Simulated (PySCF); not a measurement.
# C₄H₇PSSi: a tour of settings, part 2 of 2

PySCF 2.14.0. Atoms count from 0. The steps go on from the part before.

### Step 5. Indirect couplings: PBE0/aug-cc-pVDZ

The job: settings as JSON, then the geometry in Å.

```
{"job": {"kind": "j", "xc": "PBE0", "basis": "aug-cc-pVDZ", "grid": 1}, "charge": 0, "multiplicity": 1}
P      3.074946     0.874043    -0.100476
Si     1.713949    -0.891170     0.194172
C     -0.099720    -0.402331     0.197858
C     -0.974551    -0.353776    -0.849230
C     -2.260109     0.106477    -0.496036
C     -2.355095     0.409592     0.824074
S     -0.876749     0.139027     1.653993
H      2.431264     1.685975     0.818229
H      2.359699     1.412090    -1.157213
H      2.045127    -1.496741     1.485418
H      1.920076    -1.818386    -0.921719
H     -0.701017    -0.645926    -1.848042
H     -3.074930     0.205526    -1.191074
H     -3.203568     0.775126     1.367880
```

With the program's defaults for keys left out, this is: PBE0/aug-cc-pVDZ indirect spin-spin coupling, non-relativistic, gas phase.

The log of the run:

```text
final grid: 57168 points
cycle   1  E = -1185.0801761580  dE =  1.038e+00  |g| = 3.220e-01  |ddm| = 1.230e+01
cycle   2  E = -1185.0525097637  dE =  2.767e-02  |g| = 4.478e-01  |ddm| = 2.744e+00
cycle   3  E = -1185.1087810690  dE = -5.627e-02  |g| = 7.598e-02  |ddm| = 1.258e+00
cycle   4  E = -1185.1104389586  dE = -1.658e-03  |g| = 2.970e-02  |ddm| = 2.472e-01
cycle   5  E = -1185.1106808604  dE = -2.419e-04  |g| = 9.213e-03  |ddm| = 9.668e-02
cycle   6  E = -1185.1107030610  dE = -2.220e-05  |g| = 2.880e-03  |ddm| = 2.834e-02
cycle   7  E = -1185.1107051197  dE = -2.059e-06  |g| = 9.674e-04  |ddm| = 9.063e-03
cycle   8  E = -1185.1107053567  dE = -2.370e-07  |g| = 3.204e-04  |ddm| = 3.652e-03
cycle   9  E = -1185.1107053863  dE = -2.965e-08  |g| = 5.149e-05  |ddm| = 1.270e-03
cycle  10  E = -1185.1107053872  dE = -8.640e-10  |g| = 1.695e-05  |ddm| = 2.413e-04
converged SCF energy = -1185.1107053872

Indirect spin-spin couplings (Hz)
  i      j    bonds     total        FC       PSO       DSO        SD
  0 P    1 Si   1     27.316    28.075     6.533    -0.073    -7.218
  0 P    2 C    2     -0.725     0.466    -0.833     0.023    -0.381
  0 P    3 C    3     -0.255    -0.498     0.038    -0.022     0.226
  0 P    5 C    4      0.266     0.099    -0.017    -0.064     0.247
  0 P    6 S    3      0.048     0.022     0.084    -0.005    -0.053
  0 P    7 H    1    154.157   149.016     5.279     0.478    -0.617
  0 P    8 H    1    154.228   149.040     5.333     0.469    -0.614
  0 P    9 H    2     23.413    23.949    -0.331    -0.245     0.041
  0 P   10 H    2     21.695    22.241    -0.325    -0.262     0.042
  0 P   11 H    4     -0.219     0.148    -0.141    -0.078    -0.148
  0 P   12 H    5     -0.357    -0.104     0.091    -0.263    -0.081
  0 P   13 H    5     -0.291    -0.005     0.065    -0.302    -0.049
  1 Si   2 C    1    -68.605   -69.366     1.818    -0.150    -0.907
  1 Si   3 C    2     -3.997    -3.907    -0.051    -0.004    -0.034
  1 Si   4 C    3     -6.975    -6.829    -0.113     0.040    -0.073
  1 Si   5 C    3     -1.295    -1.117    -0.137     0.050    -0.090
  1 Si   6 S    2     -6.798    -6.803    -0.032    -0.002     0.039
  1 Si   7 H    2      8.340     8.210     0.217    -0.004    -0.083
  1 Si   8 H    2      8.384     8.257     0.205     0.000    -0.077
  1 Si   9 H    1   -179.398  -179.718     0.699    -0.321    -0.058
  1 Si  10 H    1   -178.399  -178.573     0.538    -0.312    -0.053
  1 Si  11 H    3     -3.674    -3.688     0.039    -0.040     0.016
  1 Si  12 H    4     -0.173    -0.193    -0.153     0.201    -0.028
  1 Si  13 H    4     -1.448    -1.516    -0.152     0.242    -0.021
  2 C    3 C    1    133.424   139.976    -6.856     0.305         -
  2 C    4 C    2     -5.408    -5.414    -0.025     0.031         -
  2 C    5 C    2     -1.347    -0.236    -1.147     0.035         -
  2 C    6 S    1    -16.597   -11.310    -5.345     0.059         -
  2 C    7 H    3      2.368     2.207    -0.108     0.269         -
  2 C    8 H    3      2.320     2.152    -0.102     0.270         -
  2 C    9 H    2      1.669     1.817    -0.165     0.016         -
  2 C   10 H    2      3.670     3.787    -0.144     0.028         -
  2 C   11 H    2      6.724     7.893    -0.978    -0.192         -
  2 C   12 H    3      7.895     8.086     0.265    -0.456         -
  2 C   13 H    3      1.579     2.034     0.045    -0.500         -
  3 C    4 C    1    137.435   141.736    -4.565     0.264         -
  3 C    5 C    2     -5.054    -5.043    -0.030     0.018         -
  3 C    6 S    2      1.012     1.444    -0.431    -0.001         -
  3 C    9 H    3      3.770     3.976     0.103    -0.308         -
  3 C   10 H    3      1.087     1.102    -0.126     0.112         -
  3 C   11 H    1    180.429   179.343     0.052     1.034         -
  3 C   12 H    2      4.073     4.943    -0.554    -0.315         -
  3 C   13 H    3      9.088     9.397     0.216    -0.525         -
  4 C    5 C    1    148.337   154.886    -6.805     0.255         -
  4 C    6 S    2      1.149     1.488    -0.334    -0.005         -
  4 C    9 H    4      0.161     0.330     0.096    -0.265         -
  4 C   10 H    4     -0.524    -0.457     0.099    -0.166         -
  4 C   11 H    2      4.204     5.054    -0.551    -0.299         -
  4 C   12 H    1    181.732   180.658     0.123     0.950         -
  4 C   13 H    2      2.877     4.080    -0.764    -0.438         -
  5 C    6 S    1    -15.225    -9.669    -5.603     0.047         -
  5 C   10 H    4      0.940     1.110     0.082    -0.252         -
  5 C   11 H    3      8.259     8.507     0.258    -0.505         -
  5 C   12 H    2      6.154     7.407    -0.885    -0.368         -
  5 C   13 H    1    191.143   190.395    -0.253     1.002         -
  6 S    9 H    3      0.544     0.512    -0.001     0.033         -
  6 S   10 H    3      3.090     3.208    -0.028    -0.090         -
  6 S   11 H    3      1.724     1.941    -0.076    -0.141         -
  6 S   12 H    3      1.594     1.779    -0.039    -0.146         -
  6 S   13 H    2      8.022     9.170    -1.071    -0.077         -
  7 H    8 H    2    -14.530   -14.693     0.821    -0.658         -
  7 H    9 H    3      0.369     0.443     0.086    -0.160         -
  7 H   10 H    3      7.281     8.837     0.549    -2.105         -
  7 H   11 H    5     -0.165     0.029     0.294    -0.488         -
  8 H    9 H    3      7.307     8.867     0.553    -2.113         -
  8 H   10 H    3      0.568     0.651     0.078    -0.160         -
  8 H   11 H    5      0.522    -0.002    -0.366     0.890         -
  8 H   13 H    6     -0.164     0.015     0.366    -0.545         -
  9 H   10 H    2     -1.338     0.180     0.478    -1.995         -
  9 H   11 H    4     -0.868    -0.067     0.518    -1.319         -
  9 H   13 H    5     -0.668    -0.191     0.534    -1.011         -
 10 H   11 H    4      0.424    -0.206    -0.542     1.172         -
 10 H   12 H    5     -0.184     0.002     0.500    -0.685         -
 11 H   12 H    3      2.268     2.369     0.513    -0.615         -
 11 H   13 H    4     -0.286     0.370     1.374    -2.030         -
 12 H   13 H    3      3.305     3.566     0.620    -0.881         -
```

Run time: 83 s. Hardware: 1 thread of Arm Neoverse V1, shared host; peak memory 1 GiB.

The basis is not made for couplings: without tight functions at the nuclei these values are rough.

A choice of the couplings up to four bonds, sorted by the number of bonds, with means over like pairs; isotopes 13C, 1H, 31P, 33S, 29Si:

| pair | bonds | J (Hz) | Fermi contact (Hz) | dihedral (°) |
| --- | --- | --- | --- | --- |
| C5–H13 | 1 | 191.1 | 190.4 | – |
| C4–H12 | 1 | 181.7 | 180.7 | – |
| C3–H11 | 1 | 180.4 | 179.3 | – |
| Si1–H9 | 1 | -178.9 | -179.1 | – |
| P0–H7 | 1 | 154.2 | 149.0 | – |
| C4–C5 | 1 | 148.3 | 154.9 | – |
| C3–C4 | 1 | 137.4 | 141.7 | – |
| C2–C3 | 1 | 133.4 | 140.0 | – |
| Si1–C2 | 1 | -68.6 | -69.4 | – |
| P0–H9 | 2 | 22.6 | 23.1 | – |
| H7–H8 | 2 | -14.5 | -14.7 | – |
| Si1–H7 | 2 | 8.4 | 8.2 | – |
| S6–H13 | 2 | 8.0 | 9.2 | – |
| Si1–S6 | 2 | -6.8 | -6.8 | – |
| C2–H11 | 2 | 6.7 | 7.9 | – |
| C5–H12 | 2 | 6.2 | 7.4 | – |
| C2–C4 | 2 | -5.4 | -5.4 | – |
| C3–C5 | 2 | -5.1 | -5.0 | – |
| C3–H13 | 3 | 9.1 | 9.4 | -180 |
| C5–H11 | 3 | 8.3 | 8.5 | 180 |
| C2–H12 | 3 | 7.9 | 8.1 | -180 |
| Si1–C4 | 3 | -7.0 | -6.8 | -178 |
| H7–H9 | 3 | 3.9 | 4.7 | – |
| Si1–H11 | 3 | -3.7 | -3.7 | 2 |
| H12–H13 | 3 | 3.3 | 3.6 | 0 |
| C3–H9 | 3 | 2.4 | 2.5 | – |
| C2–H7 | 3 | 2.3 | 2.2 | 46 |
| Si1–H13 | 4 | -1.4 | -1.5 | – |

Means hide unlike values in this fixed geometry: H7–H9 from 0.4 to 7.3 Hz. They hold only if the pairs exchange fast.

The spin-dipole term was solved for some atoms only; pairs without it lack that part.

The response was solved for the nuclei of C, H, P, Si alone, so couplings that need other nuclei can be missing.

Quadrupole couplings from the field gradients of the same density:

| atom | isotope | eQq/h (MHz) | η |
| --- | --- | --- | --- |
| S6 | 33S | -25.5 | 0.57 |

### Step 6. Shielding tensors: OPBE/LANL2DZ

The job: settings as JSON, then the geometry in Å.

```
{"job": {"kind": "nmr", "xc": "OPBE", "basis": "LANL2DZ", "pop": false, "scf": {"max_cycle": 58}}, "charge": 0, "multiplicity": 3}
P      1.626646     0.462369    -0.053152
Si     0.906679    -0.471429     0.102717
C     -0.052752    -0.212833     0.104667
C     -0.515537    -0.187148    -0.449243
C     -1.195598     0.056326    -0.262403
C     -1.245845     0.216674     0.435935
S     -0.463800     0.073545     0.874962
H      1.286139     0.891881     0.432843
H      1.248281     0.746996    -0.612166
H      1.081872    -0.791776     0.785786
H      1.015720    -0.961926    -0.487589
H     -0.370838    -0.341695    -0.977614
H     -1.626638     0.108723    -0.630078
H     -1.694687     0.410042     0.723609
```

Level: OPBE/LANL2DZ.

The log of the run:

```text
NotImplementedError: this response code serves closed shells only; the SCF ended at -159.97964837 Eh with <S^2> = 2.0023
```

It took 13 s on 1 thread of Arm Neoverse V1, shared host.

Diagnosis: The input makes an open shell, and this response code serves closed shells alone. Besides, the multiplicity was changed and the coordinates were scaled in this input. The remedy is to restore the closed-shell charge and spin, or use an unrestricted response code, and undo the other change.

### Step 7. Results

The summary covers parts 1 to 2.

| quantity | value |
| --- | --- |
| lowest singlet (KT2/def2-SVPD) | 4.74 eV (261 nm), f = 0.205 |
| potential on the surface of density 0.002 e/bohr³, 1st and 99th percentile | -0.68 V and 1.05 V |
| shieldings of C, H (CAM-B3LYP/6-31++G**, methanol, a mean where the table joins atoms) | C2 55.5, C5 61.5, C3 65.5, C4 74.4, H13 23.8, H11 24.0, H12 24.3, H9 27.0 ppm and more |
| largest coupling of the table (PBE0/aug-cc-pVDZ) | ¹J(C,H) C5–H13, 191.1 Hz |
| property runs in this session | 5, of which 1 failed and 1 gave unsound results |

Single values in the summary come from the first sound run of each kind (KT2/def2-SVPD; CAM-B3LYP/6-31++G**; PBE0/aug-cc-pVDZ), which need not be the best level. The lowest singlet, at 4.74 eV, is HOMO→LUMO 0.68, HOMO−2→LUMO 0.27 and is bright. By nearest atom (KT2/def2-SVPD), the HOMO sits on P0 23 %; C2, C5 about 21 % each and the LUMO on C2, C5 about 20 % each; S6 18 %. At CAM-B3LYP/6-31++G**: Shielding is most anisotropic at S6 (span 255 ppm, paramagnetic term -756 ppm). NICS(1)zz of -27 ppm above the planar ring from C2 marks a diatropic (aromatic) ring current. Of the pairs tabulated at PBE0/aug-cc-pVDZ, C5–H13 couples most strongly (191.1 Hz; Fermi contact 190.4 Hz). Couplings across rotatable bonds belong to this one conformer; where others are populated, the observed values are averages. Couplings from bases without tight functions are rough.
